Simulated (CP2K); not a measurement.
# PBE/TZV2P-MOLOPT-PBE-GTH (core potential) run of C2H8BN (SMILES BN(C)C)

What is the energy change on altering one bond length of C2H8BN at PBE/TZV2P-MOLOPT-PBE-GTH (core potential)? 

The calculation is run with CP2K 2026.2.

**1. The structure to begin with**

C2H8BN: 12 atoms, total charge 0, spin state singlet. As SMILES, `BN(C)C`. The shape is that of a PBE0-D4/def2-TZVP optimisation.

Bond lengths: B1–N2 1.385 Å, N2–C3 1.445 Å, N2–C4 1.445 Å, B1–H5 1.198 Å, B1–H6 1.198 Å, C3–H7 1.096 Å, C3–H8 1.088 Å, C3–H9 1.096 Å, C4–H10 1.096 Å, C4–H11 1.088 Å, C4–H12 1.096 Å. Some angles: B1–N2–C3 123.4°, B1–N2–C4 123.4°, C3–N2–C4 113.1°, N2–B1–H5 118.9°, N2–B1–H6 118.9°, N2–C3–H7 110.9°, N2–C3–H8 109.9°, N2–C3–H9 110.9°, N2–C4–H10 110.9°, N2–C4–H11 109.9°.

**2. A single-point energy at PBE/TZV2P-MOLOPT-PBE-GTH (core potential)**

Contents of job.inp:

```
&GLOBAL
    PROJECT_NAME job
    RUN_TYPE ENERGY
    PRINT_LEVEL MEDIUM
&END GLOBAL

&FORCE_EVAL
    METHOD Quickstep
    &DFT
        BASIS_SET_FILE_NAME BASIS_MOLOPT_UZH
        POTENTIAL_FILE_NAME POTENTIAL_UZH
        &QS
            METHOD GPW
            EPS_DEFAULT 1.0E-10
        &END QS
        &MGRID
            CUTOFF 400
            REL_CUTOFF 50
            NGRIDS 4
        &END MGRID
        # isolated system
        &POISSON
            PERIODIC NONE
            POISSON_SOLVER MULTIPOLE
        &END POISSON
        # self-consistent field
        &SCF
            SCF_GUESS ATOMIC
            EPS_SCF 1.0E-06
            MAX_SCF 50
            &OT
                MINIMIZER DIIS
                PRECONDITIONER FULL_ALL
            &END OT
            &OUTER_SCF
                EPS_SCF 1.0E-06
                MAX_SCF 10
            &END OUTER_SCF
        &END SCF
        &XC
            &XC_FUNCTIONAL PBE
            &END XC_FUNCTIONAL
        &END XC
        &PRINT
            &MOMENTS
                PERIODIC F
                REFERENCE COM
                MAX_MOMENT 1
            &END MOMENTS
            &MO_CUBES
                NLUMO 1
                NHOMO -1
                WRITE_CUBE F
            &END MO_CUBES
            &HIRSHFELD OFF
            &END HIRSHFELD
        &END PRINT
    &END DFT
    # structure
    &SUBSYS
        &CELL
            ABC 9.8 10.6 10.5
            PERIODIC NONE
        &END CELL
        &COORD
            B     -0.114400     1.570600     0.019700
            N     -0.008500     0.190000     0.004900
            C     -0.578000    -0.663300     1.022900
            C      0.682700    -0.544600    -1.030100
            H      0.389000     2.200100    -0.866100
            H     -0.706400     2.097000     0.918000
            H     -1.301000    -1.362400     0.586800
            H     -1.083500    -0.057600     1.772800
            H      0.201000    -1.257500     1.514800
            H      0.002400    -1.239300    -1.536500
            H      1.089600     0.147000    -1.765500
            H      1.504000    -1.135200    -0.607700
        &END COORD
        &TOPOLOGY
            &CENTER_COORDINATES
            &END CENTER_COORDINATES
        &END TOPOLOGY
        &KIND B
            BASIS_SET TZV2P-MOLOPT-PBE-GTH-q3
            POTENTIAL GTH-PBE-q3
        &END KIND
        &KIND N
            BASIS_SET TZV2P-MOLOPT-PBE-GTH-q5
            POTENTIAL GTH-PBE-q5
        &END KIND
        &KIND C
            BASIS_SET TZV2P-MOLOPT-PBE-GTH-q4
            POTENTIAL GTH-PBE-q4
        &END KIND
        &KIND H
            BASIS_SET TZV2P-MOLOPT-PBE-GTH-q1
            POTENTIAL GTH-PBE-q1
        &END KIND
    &END SUBSYS
&END FORCE_EVAL
```

Command:

```sh
$ OMP_NUM_THREADS=1 cp2k.psmp job.inp > job.out
```

Standard output:

```text
CP2K| version string:                                       CP2K version 2026.2
[...]
 GLOBAL| Method name                                                        CP2K
[...]
 GLOBAL| Run type                                                         ENERGY
[...]
 DFT| Spin restricted Kohn-Sham (RKS) calculation                            RKS
 DFT| Multiplicity                                                             1
[...]
 DFT| Charge                                                                   0
[...]
 FUNCTIONAL| PBE:
 QS| Method:                                                                 GPW
[...]
 QS| Density cutoff [a.u.]:                                                200.0
[...]
 QS| Relative density cutoff [a.u.]:                                        25.0
[...]
                             - Atoms:                                         12
[...]
                             - Spherical basis functions:                    228
[...]
 Number of electrons:                                                         24
[...]
     1 OT DIIS     0.15E+00    1.0     0.15327192       -25.1095035733 -2.51E+01
[...]
    41 OT DIIS     0.15E+00    1.0     0.00000099       -28.9192299677 -1.36E-10
  *** SCF run converged in    41 steps ***
[...]
  Overlap energy of the core charge distribution:               0.00000610012979
  Self energy of the core charge distribution:                -68.81577228749245
  Core Hamiltonian energy:                                     21.86856449825121
  Hartree energy:                                              28.02205998786672
  Exchange-correlation energy:                                 -9.99408826644130
  Total energy:                                               -28.91922996768602
[...]
                     Mulliken Population Analysis
 #  Atom  Element  Kind  Atomic population                           Net charge
       1     B        1          2.717028                              0.282972
       2     N        2          5.506817                             -0.506817
       3     C        3          3.666254                              0.333746
       4     C        3          3.666240                              0.333760
       5     H        4          1.059124                             -0.059124
       6     H        4          1.059178                             -0.059178
       7     H        4          1.049275                             -0.049275
       8     H        4          1.063985                             -0.063985
       9     H        4          1.049426                             -0.049426
      10     H        4          1.049320                             -0.049320
      11     H        4          1.064086                             -0.064086
      12     H        4          1.049267                             -0.049267
[...]
  Dipole moment [Debye]
    X=  0.1624789E+00 Y= -0.2107408E+01 Z= -0.2227252E-01  Total=      2.1137796
[...]
 HOMO - LUMO gap [eV] :    5.511395
 ENERGY| Total FORCE_EVAL ( QS ) energy [hartree]            -28.919229967686022
[...]
```

Wall time 45 s (1 thread of Arm Neoverse V2, shared host); peak memory 0.81 GiB.

**3. The distorted shape at the same level**

Contents of run.inp:

```
&GLOBAL
    PROJECT run
    RUN_TYPE ENERGY
    PRINT_LEVEL MEDIUM
&END GLOBAL
&FORCE_EVAL
    METHOD QUICKSTEP
    &DFT
        BASIS_SET_FILE_NAME BASIS_MOLOPT_UZH
        POTENTIAL_FILE_NAME POTENTIAL_UZH
        &QS
            METHOD GPW
            EPS_DEFAULT 1.0E-10
        &END QS
        &MGRID
            CUTOFF 400
            REL_CUTOFF 50
            NGRIDS 4
        &END MGRID
        &POISSON
            PERIODIC NONE
            POISSON_SOLVER MULTIPOLE
        &END POISSON
        &SCF
            SCF_GUESS ATOMIC
            EPS_SCF 1.0E-06
            MAX_SCF 150
            ADDED_MOS 5
            &DIAGONALIZATION
                ALGORITHM STANDARD
            &END DIAGONALIZATION
            &MIXING
                METHOD BROYDEN_MIXING
                ALPHA 0.4
                NBUFFER 4
            &END MIXING
        &END SCF
        &XC
            &XC_FUNCTIONAL PBE
            &END XC_FUNCTIONAL
        &END XC
        &PRINT
            &MOMENTS
                PERIODIC F
                REFERENCE COM
                MAX_MOMENT 1
            &END MOMENTS
            &MO ON
                ENERGIES T
                OCCUPATION_NUMBERS T
                NDIGITS 6
                &EACH
                    QS_SCF 0
                &END EACH
                ADD_LAST NUMERIC
            &END MO
            &HIRSHFELD OFF
            &END HIRSHFELD
        &END PRINT
    &END DFT
    &SUBSYS
        &CELL
            ABC 9.8 10.6 10.8
            PERIODIC NONE
        &END CELL
        &COORD
            B      4.684100     6.451750     5.303566
            N      4.790000     5.071150     5.288766
            C      4.220500     4.217850     6.306766
            C      5.481200     4.336550     4.253766
            H      5.187500     7.081250     4.417766
            H      4.092100     6.978150     6.201866
            H      3.497500     3.518750     5.870666
            H      3.563351     5.005259     7.281634
            H      4.999500     3.623650     6.798666
            H      4.800900     3.641850     3.747366
            H      5.888100     5.028150     3.518366
            H      6.302500     3.745950     4.676166
        &END COORD
        &KIND B
            BASIS_SET TZV2P-MOLOPT-PBE-GTH-q3
            POTENTIAL GTH-PBE-q3
        &END KIND
        &KIND N
            BASIS_SET TZV2P-MOLOPT-PBE-GTH-q5
            POTENTIAL GTH-PBE-q5
        &END KIND
        &KIND C
            BASIS_SET TZV2P-MOLOPT-PBE-GTH-q4
            POTENTIAL GTH-PBE-q4
        &END KIND
        &KIND H
            BASIS_SET TZV2P-MOLOPT-PBE-GTH-q1
            POTENTIAL GTH-PBE-q1
        &END KIND
    &END SUBSYS
&END FORCE_EVAL
```

Command:

```sh
$ OMP_NUM_THREADS=1 cp2k.psmp -i run.inp -o run.out
```

Standard output (excerpt; [...] marks lines left out):

```text
CP2K| version string:                                       CP2K version 2026.2
[...]
 GLOBAL| Method name                                                        CP2K
[...]
 GLOBAL| Run type                                                         ENERGY
[...]
 DFT| Spin restricted Kohn-Sham (RKS) calculation                            RKS
 DFT| Multiplicity                                                             1
[...]
 DFT| Charge                                                                   0
[...]
 FUNCTIONAL| PBE:
 QS| Method:                                                                 GPW
[...]
 QS| Density cutoff [a.u.]:                                                200.0
[...]
 QS| Relative density cutoff [a.u.]:                                        25.0
[...]
                             - Atoms:                                         12
[...]
                             - Spherical basis functions:                    228
[...]
 Number of electrons:                                                         24
[...]
     1 NoMix/Diag. 0.40E+00    1.1     1.06272467       -28.2779914021 -2.83E+01
[...]
    22 Broy./Diag. 0.40E+00    1.3     0.00000079       -28.8841592828  8.05E-08
  *** SCF run converged in    22 steps ***
[...]
  Overlap energy of the core charge distribution:               0.00000576500009
  Self energy of the core charge distribution:                -68.81577228749245
  Core Hamiltonian energy:                                     21.63007482174898
  Hartree energy:                                              28.20700959806463
  Exchange-correlation energy:                                 -9.90547718013131
  Total energy:                                               -28.88415928281007
[...]
                     Mulliken Population Analysis
 #  Atom  Element  Kind  Atomic population                           Net charge
       1     B        1          2.727530                              0.272470
       2     N        2          5.569901                             -0.569901
       3     C        3          3.661936                              0.338064
       4     C        3          3.670880                              0.329120
[...]
  Dipole moment [Debye]
    X=  0.2955108E+00 Y= -0.2134642E+01 Z= -0.2340202E+00  Total=      2.1676694
 ENERGY| Total FORCE_EVAL ( QS ) energy [hartree]            -28.884159282810067
[...]
```

Run time: 29 s. Hardware: 1 thread of Arm Neoverse V2, shared host; peak memory 1.2 GiB.

**4. Results**

Level: PBE/TZV2P-MOLOPT-PBE-GTH (core potential).

| quantity | value |
| --- | --- |
| first shape: total energy | -28.91923 Eh |
| first shape: dipole moment | 2.11 D |
| first shape: HOMO energy | -6.16 eV |
| first shape: LUMO energy | -0.65 eV |
| first shape: HOMO–LUMO gap | 5.51 eV |
| distorted shape: total energy | -28.88416 Eh |
| distorted shape: dipole moment | 2.17 D |
| distorted shape: HOMO energy | -6.21 eV |
| distorted shape: LUMO energy | -0.67 eV |
| distorted shape: HOMO–LUMO gap | 5.54 eV |
| energy change with the C3–H8 bond stretched from 1.088 to 1.415 Å | 0.954 eV |

In words: With the C3–H8 bond stretched from 1.088 to 1.415 Å the energy rises by 0.95 eV (92.1 kJ/mol). The first shape isn't relaxed at this level, so the change isn't measured from a minimum.
